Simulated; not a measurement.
# Te2Au: the cost of one run

Program: an electronic-structure code. Level of theory: DFT PBE, scalar-relativistic, plane waves, PAW. These are calculated values, not measurements.

## (1) The system as given

It takes space group P-3m1 (No. 164, trigonal). Conventional cell: a = 4.029 Å, b = 4.029 Å, c = 5.122 Å, α = 90.00°, β = 90.00°, γ = 120.00°. Around Cu (site symmetry -3m) lie 6 Te at 2.71 Å. Te (site symmetry 3m) is surrounded by 3 Cu at 2.71 Å.

As a file:

```
Cu Te
1.0
     4.02908    0.00000    0.00000
    -2.01454    3.48929    0.00000
     0.00000    0.00000    5.12186
Cu Te
1 2
Direct
  0.00000 0.00000 0.00000
  0.33333 0.66667 0.27276
  0.66667 0.33333 0.72724
```

It goes back to an entry of the Materials Project, which need not be the stable form.

This cell was relaxed beforehand with the same method: volume 24.00 Å³/atom, gap on the mesh none (metal).

## (2) Swap Cu → Au

The start of Te2Au: fractional positions of relaxed CuTe2, cell scaled by 1.007, a guess from tabulated radii.

## (3) Probe: one point at the start (Te2Au)

Contents of input.yaml:

```yaml
crystal:
  lattice:
    - [4.0557520167, 0.0, 0.0]
    - [-2.0278760084, 3.5123842779, 0.0]
    - [0.0, 0.0, 5.1557659578]
  atoms:
    - { symbol: Au, position: [0.0, 0.0, 0.0] }
    - { symbol: Te, position: [0.3333333333, 0.6666666667, 0.2727590226] }
    - { symbol: Te, position: [0.6666666667, 0.3333333333, 0.7272409774] }
basis:
  ecutwfc: 420
kpoints:
  mp_grid: { grid: [6, 6, 4] }
hamiltonian:
  xc: pbe
scf:
  occupations: { method: gaussian, width: 0.1 }
output:
  forces: true
  stress: true
  eigenvalues: true
```

Q: Estimate wall time and peak memory on 1 thread of an Arm CPU, shared host.

About 2.6 s, with a peak of 0.35 GiB.
